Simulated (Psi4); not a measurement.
**SnH2Cl2 (SMILES [Cl][SnH2][Cl]) at CCSD/def2-SVPD (core potential)**

What is the energy change on altering one bond length of SnH2Cl2 at CCSD/def2-SVPD (core potential)? 

The calculation is run with Psi4 1.11.

**1. Starting point**

The species is SnH2Cl2 (5 atoms), meant as a singlet with charge 0. As SMILES, `[Cl][SnH2][Cl]`. The shape is that of a PBE0-D4/def2-TZVP optimisation.

Bond lengths: Cl1–Sn2 2.316 Å, Sn2–Cl3 2.316 Å, Sn2–H4 1.695 Å, Sn2–H5 1.695 Å. Angles: Cl1–Sn2–Cl3 106.5°, Cl1–Sn2–H4 107.8°, Cl1–Sn2–H5 107.8°, Cl3–Sn2–H4 107.8°, Cl3–Sn2–H5 107.8°, H4–Sn2–H5 118.6°.

**2. The energy at CCSD/def2-SVPD (core potential)**

File calc.py:

```python
import psi4

psi4.set_memory(1600000000)
psi4.set_num_threads(1)
psi4.core.set_output_file('run.log', False)

geom = psi4.geometry("""
Cl    -3.39262531    -0.61642866     2.27995457
Sn     0.36358331    -0.19445282     0.07294343
Cl    -0.47318742     2.44814019    -3.31439065
H      1.13799307    -3.07326160    -1.10000958
H      2.45853369     1.29691904     1.98307860
units bohr
symmetry c1
no_reorient
no_com
""")

options = {'basis': 'def2-SVPD', 'reference': 'rhf', 'puream': True, 'e_convergence': 1e-09, 'd_convergence': 1e-08, 'scf_type': 'pk', 'num_frozen_docc': 14}
psi4.set_options(options)

E, wfn = psi4.energy("ccsd", molecule=geom, return_wfn=True)
print(f'ccsd energy: {E:.10f} Eh')
```

On the command line:

```console
$ python calc.py
```

run.log:

```text
[...]
    !!!  WARNING: ECP capability is in beta. Please check occupations closely.  !!!
[...]
  Running in c1 symmetry.
[...]
  Nuclear repulsion =  237.041522330201360
[...]
  Multiplicity = 1
[...]
  Nalpha       = 29
  Nbeta        = 29
[...]
    Number of basis functions: 102
[...]
   @RHF iter   1: -1133.27608554958374   -1.35050e+00   2.73386e-03 ADIIS/DIIS
[...]
   @RHF iter  10: -1133.31241868045390   -1.31877e-11   7.22400e-09 DIIS
[...]
    Orbital Energies [Eh]
    ---------------------
    Doubly Occupied:
       1A   -104.800657     2A   -104.800642     3A    -10.561240
       4A    -10.561238     5A     -8.035797     6A     -8.035789
       7A     -8.033332     8A     -8.033327     9A     -8.033286
      10A     -8.033283    11A     -5.938885    12A     -4.130905
      13A     -4.129030    14A     -4.125276    15A     -1.404063
      16A     -1.400205    17A     -1.394483    18A     -1.390849
      19A     -1.390614    20A     -1.088916    21A     -1.069663
      22A     -0.694422    23A     -0.528524    24A     -0.517577
      25A     -0.516852    26A     -0.469324    27A     -0.464846
      28A     -0.458474    29A     -0.447410
[...]
  @RHF Final Energy: -1133.31241868045390
   => Energetics <=
    Nuclear Repulsion Energy =            237.0415223302013601
    One-Electron Energy =               -2119.7300627172717213
    Two-Electron Energy =                 749.3761217066164591
    Total Energy =                      -1133.3124186804539022
[...]
 Multipole Moments:
 ------------------------------------------------------------------------------------
     Multipole            Electronic (a.u.)      Nuclear  (a.u.)        Total (a.u.)
 ------------------------------------------------------------------------------------
 L = 1.  Multiply by 2.5417464519 to convert [e a0] to [Debye]
 Dipole X            :         55.1324745          -54.1234568            1.0090177
 Dipole Y            :        -25.5725663           25.0847914           -0.4877749
 Dipole Z            :         15.3569140          -15.0975889            0.2593251
 Magnitude           :                                                    1.1503436
[...]
      * MP2 total energy                      = -1133.719993753290510
[...]
      * CCSD total energy                     = -1133.758775694482893
```

The script printed:

```text
ccsd energy: -1133.7587756945 Eh
```

Wall time 32 s (1 thread of Intel Xeon Platinum 8375C at 2.90GHz (Ice Lake), shared host); peak memory 0.81 GiB.

**3. The distorted shape at the same level**

File job.json:

```json
{
 "schema_name": "qcschema_input",
 "schema_version": 1,
 "molecule": {
  "schema_name": "qcschema_molecule",
  "schema_version": 2,
  "symbols": ["Cl", "Sn", "Cl", "H", "H"],
  "geometry": [-3.14160165, -1.40918011, 3.29612078, 0.61460697, -0.98720427, 1.08910964, -0.47318742, 2.44814019, -3.31439065, 1.38901673, -3.86601304, -0.08384337, 2.70955735, 0.50416759, 2.9992448],
  "molecular_charge": 0,
  "molecular_multiplicity": 1,
  "fix_symmetry": "c1",
  "fix_com": true,
  "fix_orientation": true
 },
 "driver": "energy",
 "model": {
  "method": "ccsd",
  "basis": "def2-SVPD"
 },
 "keywords": {
  "puream": true,
  "e_convergence": 1e-09,
  "d_convergence": 1e-08,
  "scf_type": "pk",
  "num_frozen_docc": 14
 }
}
```

On the command line:

```console
$ psi4 --qcschema job.json -n 1 --memory 1600MB
```

stdout:

```text
[...]
    !!!  WARNING: ECP capability is in beta. Please check occupations closely.  !!!
[...]
  Running in c1 symmetry.
[...]
  Nuclear repulsion =  210.901318112137460
[...]
  Multiplicity = 1
[...]
  Nalpha       = 29
  Nbeta        = 29
[...]
    Number of basis functions: 102
[...]
   @RHF iter   1: -1133.22057136481226   -1.56013e+00   2.65153e-03 ADIIS/DIIS
[...]
   @RHF iter  11: -1133.25869983842404   -3.16049e-11   9.37742e-09 DIIS
[...]
    Orbital Energies [Eh]
    ---------------------
    Doubly Occupied:
       1A   -104.828703     2A   -104.754547     3A    -10.588776
       4A    -10.510416     5A     -8.063314     6A     -8.060764
       7A     -8.060644     8A     -7.984621     9A     -7.982834
      10A     -7.982828    11A     -5.977138    12A     -4.168703
      13A     -4.166692    14A     -4.162699    15A     -1.438167
      16A     -1.434079    17A     -1.431044    18A     -1.427015
      19A     -1.426884    20A     -1.104042    21A     -0.997992
      22A     -0.712117    23A     -0.544585    24A     -0.530400
      25A     -0.500062    26A     -0.480515    27A     -0.418006
      28A     -0.409455    29A     -0.409400
[...]
  @RHF Final Energy: -1133.25869983842404
   => Energetics <=
    Nuclear Repulsion Energy =            210.9013181121374600
    One-Electron Energy =               -2067.2071541355821864
    Two-Electron Energy =                 723.0471361850205767
    Total Energy =                      -1133.2586998384240360
[...]
 Multipole Moments:
 ------------------------------------------------------------------------------------
     Multipole            Electronic (a.u.)      Nuclear  (a.u.)        Total (a.u.)
 ------------------------------------------------------------------------------------
 L = 1.  Multiply by 2.5417464519 to convert [e a0] to [Debye]
 Dipole X            :         45.0301839          -43.8314868            1.1986971
 Dipole Y            :          6.0200904           -7.4180180           -1.3979277
 Dipole Z            :        -25.0970789           26.5652257            1.4681469
 Magnitude           :                                                    2.3551076
[...]
      * MP2 total energy                      = -1133.669391502663984
[...]
      * CCSD total energy                     = -1133.709554689557763
[...]
```

The result, in JSON:

```text
{
 "driver": "energy",
 "model": {
  "method": "ccsd",
  "basis": "def2-SVPD"
 },
 "success": true,
 "return_result": -1133.7095546895578,
 "properties": {
  "calcinfo_nbasis": 102,
  "calcinfo_nmo": 102,
  "calcinfo_nalpha": 29,
  "calcinfo_nbeta": 29,
  "calcinfo_natom": 5,
  "nuclear_repulsion_energy": 210.90131811213746,
  "return_energy": -1133.7095546895578,
  "scf_one_electron_energy": -2067.207154135582,
  "scf_two_electron_energy": 723.0471361850206,
  "scf_dipole_moment": [1.1986971036103071, -1.39792765250409, 1.4681468664971966],
  "scf_total_energy": -1133.258699838424,
  "scf_iterations": 11,
  "mp2_same_spin_correlation_energy": -0.10493951780030153,
  "mp2_opposite_spin_correlation_energy": -0.3057521464338643,
  "mp2_singles_energy": -2.0436096810353932e-27,
  "mp2_doubles_energy": -0.4106916642341658,
  "mp2_correlation_energy": -0.4106916642341658,
  "mp2_total_energy": -1133.669391502664,
  "ccsd_same_spin_correlation_energy": -0.10028199234214474,
  "ccsd_opposite_spin_correlation_energy": -0.35057285878589933,
  "ccsd_singles_energy": 0.0,
  "ccsd_doubles_energy": -0.4508548511280441,
  "ccsd_correlation_energy": -0.4508548511280441,
  "ccsd_total_energy": -1133.7095546895578,
  "ccsd_iterations": 18
 }
}
```

It took 35 s on 1 thread of Intel Xeon Platinum 8375C at 2.90GHz (Ice Lake), shared host; peak memory 0.81 GiB.

**4. Outcome**

Level: CCSD/def2-SVPD (core potential), 14 core orbitals frozen.

| quantity | value |
| --- | --- |
| first shape: total energy | -1133.75878 Eh |
| first shape: HOMO energy (Hartree–Fock orbitals) | -12.17 eV |
| first shape: LUMO energy (Hartree–Fock orbitals) | 1.41 eV |
| first shape: HOMO–LUMO gap (Hartree–Fock orbitals) | 13.59 eV |
| first shape: correlation energy (14 core orbitals frozen) | -446.4 mEh |
| first shape: T1 diagnostic | 0.009 |
| distorted shape: total energy | -1133.70955 Eh |
| distorted shape: HOMO energy (Hartree–Fock orbitals) | -11.14 eV |
| distorted shape: LUMO energy (Hartree–Fock orbitals) | -0.65 eV |
| distorted shape: HOMO–LUMO gap (Hartree–Fock orbitals) | 10.49 eV |
| distorted shape: correlation energy (14 core orbitals frozen) | -450.9 mEh |
| distorted shape: T1 diagnostic | 0.013 |
| energy change with the Sn2–Cl3 bond stretched from 2.316 to 3.011 Å | 1.339 eV |

What this shows: With the Sn2–Cl3 bond stretched from 2.316 to 3.011 Å the energy rises by 1.34 eV (129 kJ/mol). The first shape isn't relaxed at this level, so the change isn't measured from a minimum.
